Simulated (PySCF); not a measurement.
# H3O3Ru (sextet) at other levels of theory

Starting from one script, swap the method and compare what comes out for H3O3Ru (sextet).

The runs use PySCF 2.14.0; method and basis as typed in the scripts.

7 further runs of the same task are left out: 2 for a known fault of the program, 5 that didn't finish. Runs told in other sessions of the task aren't counted.

### Step 1. Where the work starts

H3O3Ru (sextet): 7 atoms, charge 0, spin multiplicity 6.

Bond lengths: Ru1–O2 2.025 Å, Ru1–O3 2.025 Å, Ru1–O4 2.025 Å, O2–H5 0.998 Å, O3–H6 0.998 Å, O4–H7 0.998 Å. Angles: O2–Ru1–O3 120.0°, O2–Ru1–O4 120.0°, O3–Ru1–O4 120.0°, Ru1–O2–H5 121.1°, Ru1–O3–H6 121.1°, Ru1–O4–H7 121.1°.

### Step 2. The base run

input.py

```python
from pyscf import gto, scf

mol = gto.M(
    atom='Ru 0 0 0; O 2.0249 0.0031 0; O -1.0151 1.752 0; O -1.0098 -1.7551 0; H 2.5425 -0.8504 0; H -0.5348 2.627 0; H -2.0077 -1.7766 0',
    basis='def2-svp',
    ecp={'Ru': 'def2-svp'},
    charge=0,
    spin=5,
    verbose=3,
)
mf = scf.UHF(mol)
mf.kernel()
mf.dip_moment()
print('orbital energies (hartree):', [e[max(0, n-3):n+3].round(4) for e, n in zip(mf.mo_energy, mol.nelec)])
```

Started as:

```console
OMP_NUM_THREADS=1 python input.py
```

Standard output:

```text
WARN: HOMO -0.527624190891868 >= LUMO -0.597251806298181

converged SCF energy = -320.243058726053  <S^2> = 8.7693262  2S+1 = 6.0064386
Dipole moment(X, Y, Z, Debye): -0.00019,  0.00019, -0.00000
orbital energies (hartree): [array([-0.4708, -0.4418, -0.4418,  0.0576,  0.0744,  0.1294]), array([-0.4534, -0.4534, -0.4415, -0.0006,  0.0484,  0.0484])]
```

Run time: 3.1 s. Hardware: 1 thread of Arm Neoverse N1, shared host.

It gives: E(SCF) = -320.243059 Eh, ⟨S²⟩ = 8.769, μ = 0.00 D.

No search for the lowest state was made; open d or f shells can end in a higher solution. The sextet is typed in the script; nothing here shows that it is the ground state.

### Step 3. Population analysis

Run 1 changes step after the SCF: none → analyze.

input.py, as its differences from that of step 2:

```diff
@@ -12,2 +12,3 @@
 mf.kernel()
+mf.mulliken_pop()
 mf.dip_moment()
```

Started as:

```console
OMP_NUM_THREADS=1 python input.py
```

Standard output:

```text
converged SCF energy = -320.243058726053  <S^2> = 8.7693262  2S+1 = 6.0064386
 ** Mulliken pop       alpha | beta **
pop of  0 Ru 4s       -0.17402 | -0.17497
pop of  0 Ru 5s        0.80760 | 0.83073
pop of  0 Ru 6s        0.37729 | 0.34685
pop of  0 Ru 7s        0.20216 | 0.11377
pop of  0 Ru 8s       -0.00509 | -0.00071
pop of  0 Ru 4px       0.99852 | 0.99862
pop of  0 Ru 4py       0.99852 | 0.99862
pop of  0 Ru 4pz       0.99059 | 0.99898
pop of  0 Ru 5px       0.08740 | 0.05374
pop of  0 Ru 5py       0.08740 | 0.05373
pop of  0 Ru 5pz       0.03808 | 0.03564
pop of  0 Ru 6px       0.01609 | 0.02296
pop of  0 Ru 6py       0.01609 | 0.02297
pop of  0 Ru 6pz       0.02928 | 0.04843
pop of  0 Ru 4dxy      0.95585 | 0.12442
pop of  0 Ru 4dyz      0.95497 | 0.06318
pop of  0 Ru 4dz^2     0.91359 | 0.05851
pop of  0 Ru 4dxz      0.95497 | 0.06317
pop of  0 Ru 4dx2-y2    0.95586 | 0.12441
pop of  0 Ru 5dxy      0.05757 | 0.06800
pop of  0 Ru 5dyz      0.06166 | 0.06682
pop of  0 Ru 5dz^2     0.05458 | 0.00757
pop of  0 Ru 5dxz      0.06166 | 0.06682
pop of  0 Ru 5dx2-y2    0.05757 | 0.06800
pop of  0 Ru 4f-3      0.00073 | 0.00083
pop of  0 Ru 4f-2      0.00040 | 0.00044
pop of  0 Ru 4f-1      0.00077 | 0.00077
pop of  0 Ru 4f+0      0.00038 | 0.00060
pop of  0 Ru 4f+1      0.00077 | 0.00077
pop of  0 Ru 4f+2      0.00040 | 0.00044
pop of  0 Ru 4f+3      0.00159 | 0.00241
pop of  1 O 1s        0.99552 | 0.99547
pop of  1 O 2s        0.53214 | 0.50987
pop of  1 O 3s        0.38190 | 0.39279
pop of  1 O 2px       0.47648 | 0.41864
pop of  1 O 2py       0.45134 | 0.41903
pop of  1 O 2pz       0.54887 | 0.46509
pop of  1 O 3px       0.34260 | 0.33470
pop of  1 O 3py       0.30150 | 0.30820
pop of  1 O 3pz       0.41229 | 0.41284
pop of  1 O 3dxy      0.00122 | 0.00100
pop of  1 O 3dyz      0.00024 | 0.00020
pop of  1 O 3dz^2     0.00060 | 0.00060
pop of  1 O 3dxz      0.00022 | 0.00022
pop of  1 O 3dx2-y2    0.00111 | 0.00112
pop of  2 O 1s        0.99552 | 0.99547
pop of  2 O 2s        0.53214 | 0.50987
pop of  2 O 3s        0.38189 | 0.39278
pop of  2 O 2px       0.50717 | 0.44992
pop of  2 O 2py       0.42066 | 0.38777
pop of  2 O 2pz       0.54888 | 0.46508
pop of  2 O 3px       0.37205 | 0.37382
pop of  2 O 3py       0.27204 | 0.26907
pop of  2 O 3pz       0.41228 | 0.41284
pop of  2 O 3dxy      0.00180 | 0.00187
pop of  2 O 3dyz      0.00015 | 0.00003
pop of  2 O 3dz^2     0.00060 | 0.00060
pop of  2 O 3dxz      0.00031 | 0.00039
pop of  2 O 3dx2-y2    0.00053 | 0.00025
pop of  3 O 1s        0.99552 | 0.99547
pop of  3 O 2s        0.53214 | 0.50987
pop of  3 O 3s        0.38189 | 0.39278
pop of  3 O 2px       0.40810 | 0.38796
pop of  3 O 2py       0.51973 | 0.44972
pop of  3 O 2pz       0.54888 | 0.46508
pop of  3 O 3px       0.25150 | 0.25582
pop of  3 O 3py       0.39259 | 0.38707
pop of  3 O 3pz       0.41228 | 0.41284
pop of  3 O 3dxy      0.00048 | 0.00031
pop of  3 O 3dyz      0.00030 | 0.00040
pop of  3 O 3dz^2     0.00060 | 0.00060
pop of  3 O 3dxz      0.00016 | 0.00002
pop of  3 O 3dx2-y2    0.00185 | 0.00181
pop of  4 H 1s        0.32169 | 0.31983
pop of  4 H 2s        0.03124 | 0.03369
pop of  4 H 2px       0.01003 | 0.00902
pop of  4 H 2py       0.01569 | 0.01539
pop of  4 H 2pz       0.00758 | 0.00681
pop of  5 H 1s        0.32170 | 0.31983
pop of  5 H 2s        0.03123 | 0.03368
pop of  5 H 2px       0.01011 | 0.00944
pop of  5 H 2py       0.01561 | 0.01496
pop of  5 H 2pz       0.00758 | 0.00681
pop of  6 H 1s        0.32171 | 0.31984
pop of  6 H 2s        0.03123 | 0.03367
pop of  6 H 2px       0.01844 | 0.01815
pop of  6 H 2py       0.00728 | 0.00626
pop of  6 H 2pz       0.00758 | 0.00681
In total            24.00000 | 19.00000
 ** Mulliken atomic charges   ( Nelec_alpha | Nelec_beta ) **
charge of  0Ru =      1.43022  (     9.50324      5.06653 )
charge of  1O =     -0.70578  (     4.44602      4.25976 )
charge of  2O =     -0.70578  (     4.44603      4.25975 )
charge of  3O =     -0.70577  (     4.44602      4.25975 )
charge of  4H =      0.22904  (     0.38623      0.38473 )
charge of  5H =      0.22904  (     0.38623      0.38473 )
charge of  6H =      0.22903  (     0.38623      0.38474 )
Dipole moment(X, Y, Z, Debye): -0.00019,  0.00019, -0.00000
orbital energies (hartree): [array([-0.4708, -0.4418, -0.4418,  0.0576,  0.0744,  0.1294]), array([-0.4534, -0.4534, -0.4415, -0.0006,  0.0484,  0.0484])]
```

Run time: 3.1 s. Hardware: 1 thread of Arm Neoverse N1, shared host.

Result: E(SCF) = -320.243059 Eh (no change), ⟨S²⟩ = 8.769, μ = 0.00 D.

### Step 4. Mn15 (UKS)

Run 2 changes functional: none (Hartree–Fock) → mn15; SCF type: UHF → UKS; step after the SCF: none → analyze.

input.py, as its differences from that of step 2:

```diff
@@ -1,2 +1,2 @@
-from pyscf import gto, scf
+from pyscf import gto, dft
 
@@ -10,4 +10,5 @@
 )
-mf = scf.UHF(mol)
+mf = dft.UKS(mol, xc='mn15')
 mf.kernel()
+mf.mulliken_pop()
 mf.dip_moment()
```

Started as:

```console
OMP_NUM_THREADS=1 python input.py
```

Standard output:

```text
converged SCF energy = -321.674262638875  <S^2> = 8.7572198  2S+1 = 6.0024061
 ** Mulliken pop       alpha | beta **
pop of  0 Ru 4s       -0.17661 | -0.17317
pop of  0 Ru 5s        0.82447 | 0.82008
pop of  0 Ru 6s        0.35735 | 0.35225
pop of  0 Ru 7s        0.27348 | 0.12446
pop of  0 Ru 8s        0.00863 | 0.00335
pop of  0 Ru 4px       0.98864 | 0.99257
pop of  0 Ru 4py       0.98864 | 0.99257
pop of  0 Ru 4pz       0.98293 | 0.99151
pop of  0 Ru 5px       0.11257 | 0.05865
pop of  0 Ru 5py       0.11257 | 0.05864
pop of  0 Ru 5pz       0.05210 | 0.04680
pop of  0 Ru 6px       0.02341 | 0.02863
pop of  0 Ru 6py       0.02342 | 0.02863
pop of  0 Ru 6pz       0.03630 | 0.05340
pop of  0 Ru 4dxy      0.89179 | 0.21299
pop of  0 Ru 4dyz      0.89932 | 0.21560
pop of  0 Ru 4dz^2     0.82818 | 0.10400
pop of  0 Ru 4dxz      0.89932 | 0.21559
pop of  0 Ru 4dx2-y2    0.89180 | 0.21299
pop of  0 Ru 5dxy      0.11730 | 0.07952
pop of  0 Ru 5dyz      0.11713 | 0.09528
pop of  0 Ru 5dz^2     0.10831 | 0.01368
pop of  0 Ru 5dxz      0.11713 | 0.09528
pop of  0 Ru 5dx2-y2    0.11730 | 0.07953
pop of  0 Ru 4f-3      0.00069 | 0.00079
pop of  0 Ru 4f-2      0.00039 | 0.00034
pop of  0 Ru 4f-1      0.00074 | 0.00061
pop of  0 Ru 4f+0      0.00037 | 0.00055
pop of  0 Ru 4f+1      0.00074 | 0.00061
pop of  0 Ru 4f+2      0.00039 | 0.00034
pop of  0 Ru 4f+3      0.00141 | 0.00179
pop of  1 O 1s        0.99341 | 0.99339
pop of  1 O 2s        0.53071 | 0.52173
pop of  1 O 3s        0.37024 | 0.37047
pop of  1 O 2px       0.50030 | 0.42080
pop of  1 O 2py       0.47651 | 0.43515
pop of  1 O 2pz       0.57458 | 0.42283
pop of  1 O 3px       0.30549 | 0.27532
pop of  1 O 3py       0.26440 | 0.26527
pop of  1 O 3pz       0.38109 | 0.33196
pop of  1 O 3dxy      0.00148 | 0.00101
pop of  1 O 3dyz      0.00031 | 0.00024
pop of  1 O 3dz^2     0.00064 | 0.00056
pop of  1 O 3dxz      0.00029 | 0.00021
pop of  1 O 3dx2-y2    0.00113 | 0.00093
pop of  2 O 1s        0.99341 | 0.99339
pop of  2 O 2s        0.53071 | 0.52173
pop of  2 O 3s        0.37024 | 0.37047
pop of  2 O 2px       0.53231 | 0.45231
pop of  2 O 2py       0.44452 | 0.40366
pop of  2 O 2pz       0.57457 | 0.42282
pop of  2 O 3px       0.33634 | 0.31893
pop of  2 O 3py       0.23354 | 0.22165
pop of  2 O 3pz       0.38109 | 0.33196
pop of  2 O 3dxy      0.00180 | 0.00159
pop of  2 O 3dyz      0.00028 | 0.00002
pop of  2 O 3dz^2     0.00064 | 0.00056
pop of  2 O 3dxz      0.00032 | 0.00043
pop of  2 O 3dx2-y2    0.00081 | 0.00035
pop of  3 O 1s        0.99341 | 0.99339
pop of  3 O 2s        0.53071 | 0.52173
pop of  3 O 3s        0.37023 | 0.37047
pop of  3 O 2px       0.43264 | 0.41084
pop of  3 O 2py       0.54419 | 0.44513
pop of  3 O 2pz       0.57457 | 0.42282
pop of  3 O 3px       0.21299 | 0.21663
pop of  3 O 3py       0.35689 | 0.32395
pop of  3 O 3pz       0.38109 | 0.33196
pop of  3 O 3dxy      0.00063 | 0.00031
pop of  3 O 3dyz      0.00031 | 0.00041
pop of  3 O 3dz^2     0.00064 | 0.00056
pop of  3 O 3dxz      0.00030 | 0.00003
pop of  3 O 3dx2-y2    0.00198 | 0.00163
pop of  4 H 1s        0.33272 | 0.32479
pop of  4 H 2s        0.03416 | 0.03769
pop of  4 H 2px       0.00992 | 0.00845
pop of  4 H 2py       0.01394 | 0.01337
pop of  4 H 2pz       0.00860 | 0.00654
pop of  5 H 1s        0.33273 | 0.32479
pop of  5 H 2s        0.03416 | 0.03768
pop of  5 H 2px       0.01035 | 0.00919
pop of  5 H 2py       0.01352 | 0.01263
pop of  5 H 2pz       0.00860 | 0.00654
pop of  6 H 1s        0.33273 | 0.32480
pop of  6 H 2s        0.03415 | 0.03768
pop of  6 H 2px       0.01553 | 0.01509
pop of  6 H 2py       0.00834 | 0.00674
pop of  6 H 2pz       0.00860 | 0.00654
In total            24.00000 | 19.00000
 ** Mulliken atomic charges   ( Nelec_alpha | Nelec_beta ) **
charge of  0Ru =      0.69194  (     9.60021      5.70785 )
charge of  1O =     -0.44047  (     4.40058      4.03988 )
charge of  2O =     -0.44046  (     4.40058      4.03987 )
charge of  3O =     -0.44045  (     4.40058      4.03987 )
charge of  4H =      0.20981  (     0.39935      0.39084 )
charge of  5H =      0.20981  (     0.39935      0.39084 )
charge of  6H =      0.20981  (     0.39935      0.39084 )
Dipole moment(X, Y, Z, Debye): -0.00019,  0.00017,  0.00000
orbital energies (hartree): [array([-0.3175, -0.276 , -0.276 ,  0.008 ,  0.0416,  0.0882]), array([-0.3518, -0.3518, -0.3216, -0.1185, -0.1076, -0.1076])]
```

Wall time 45 s (1 thread of Arm Neoverse N1, shared host); peak memory 0.47 GiB.

This run: E(SCF) = -321.674263 Eh, ⟨S²⟩ = 8.757, μ = 0.00 D.

### Step 5. Side by side

| run | E(SCF) (hartree) | from base (eV) | SCF dipole (D) |
| --- | --- | --- | --- |
| base | -320.243059 | 0 | 0.00 |
| population analysis | -320.243059 | 0.0000 | 0.00 |
| mn15 (UKS) | -321.674263 | not comparable | 0.00 |

Wall time on 1 thread of Arm Neoverse N1, shared host, start-up included: base 3.1 s; population analysis 3.1 s; mn15 (UKS) 45 s.

What this shows: A lower total energy from another functional means nothing by itself. The dearest run is “mn15 (UKS)”, at 45 s against 3.1 s.
